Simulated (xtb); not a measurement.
# A xtb job on singlet C2H7OSi+

Aim: a single-point energy of C2H7OSi+.

The results are computed with xtb 6.7.1 later snapshot.

### 1 Starting point

C2H7OSi+ has 11 atoms, charge +1, and is taken as a singlet. The shape was relaxed beforehand at GFN2-xTB/ALPB(water).

### 2 The run

Input file mol.xyz:

```xyz
11
start
C     -2.39961392     1.77831354     0.85414487
Si     0.44886287    -0.27187490     1.62418370
C      2.16331122    -1.11344931    -1.30408866
O      0.84997802    -2.00669450    -3.32528114
H     -3.60299907     0.85341544    -0.52806129
H     -3.52971549     2.13707616     2.52985951
H     -1.83688938     3.59279455     0.07616352
H     -0.50523718    -2.50556330     3.01479536
H      2.26470070     1.07508031     3.24907794
H      4.19875602    -1.10861917    -1.46457743
H      1.94882542    -2.43047881    -4.72623905
```

Command:

```console
$ xtb mol.xyz --alpb water --iterations 50 -c 1 --sp > out.txt
```

Log:

```text
* xtb version 6.7.1
   ID    Z sym.   atoms
    1    6 C      1, 3
    2   14 Si     2
    3    8 O      4
    4    1 H      5-11

           -------------------------------------------------
          |                Calculation Setup                |
           -------------------------------------------------

          program call               : xtb mol.xyz --alpb water --iterations 50 -c 1 --sp
          coordinate file            : mol.xyz
          omp threads                :                     1

molecular fragmentation (1/2 indicates fragments):
12222222222
# atoms in fragment 1/2:     1    10
 fragment masses (1/2) :       12.01       63.15
CMA distance (Bohr)    :   8.114
constraining FC (au)   :  0.0500

           -------------------------------------------------
          |                 G F N 2 - x T B                 |
           -------------------------------------------------

[... 2 lines left out ...]
        zeta-weighting                 0.500000
[... 52 lines left out ...]
          :  -> SCF convergence          0.1000000E-05 Eh   :
          :  -> wf. convergence          0.1000000E-03 e    :
[... 12 lines left out ...]
   *** convergence criteria cannot be satisfied within 50 iterations ***
[... 1 line left out ...]
         #    Occupation            Energy/Eh            Energy/eV
      -------------------------------------------------------------
         1        2.0000           -0.7194616             -19.5775
       ...           ...                  ...                  ...
         6        2.0000           -0.4758664             -12.9490
         7        2.0000           -0.4651301             -12.6568
         8        2.0000           -0.4503485             -12.2546
[... 8 lines of this table left out ...]
        17                         -0.3959025             -10.7731
       ...                                ...                  ...
        28                         -0.1103665              -3.0032
      -------------------------------------------------------------
                  HL-Gap            0.0015102 Eh            0.0411 eV
             Fermi-level           -0.4222388 Eh          -11.4897 eV

 SCC (total)                   0 d,  0 h,  0 min,  0.011 sec
 SCC setup                      ...        0 min,  0.000 sec (  1.934%)
 Dispersion                     ...        0 min,  0.000 sec (  0.395%)
 classical contributions        ...        0 min,  0.000 sec (  0.084%)
 integral evaluation            ...        0 min,  0.001 sec (  4.691%)
 iterations                     ...        0 min,  0.009 sec ( 82.766%)
 molecular gradient             ...        0 min,  0.001 sec (  9.063%)
 printout                       ...        0 min,  0.000 sec (  0.959%)

########################################################################
[ERROR] Program stopped due to fatal error
-3- Single point calculation terminated
-2- xtb_calculator_singlepoint: Electronic structure method terminated
-1- scf: Self consistent charge iterator did not converge
########################################################################
```

Standard error:

```text
ERROR STOP
Error termination. Backtrace:
abnormal termination of xtb
```

Run time: 0.038 s. Hardware: 1 thread of Arm Neoverse V1, shared host.

### 3 Reading the log

The iterations ended before the threshold was met.

The telling line is `1- scf: Self consistent charge iterator did not converge`. What is wrong: numbers in bohr are read as ångström, which stretches the molecule by 1.89.
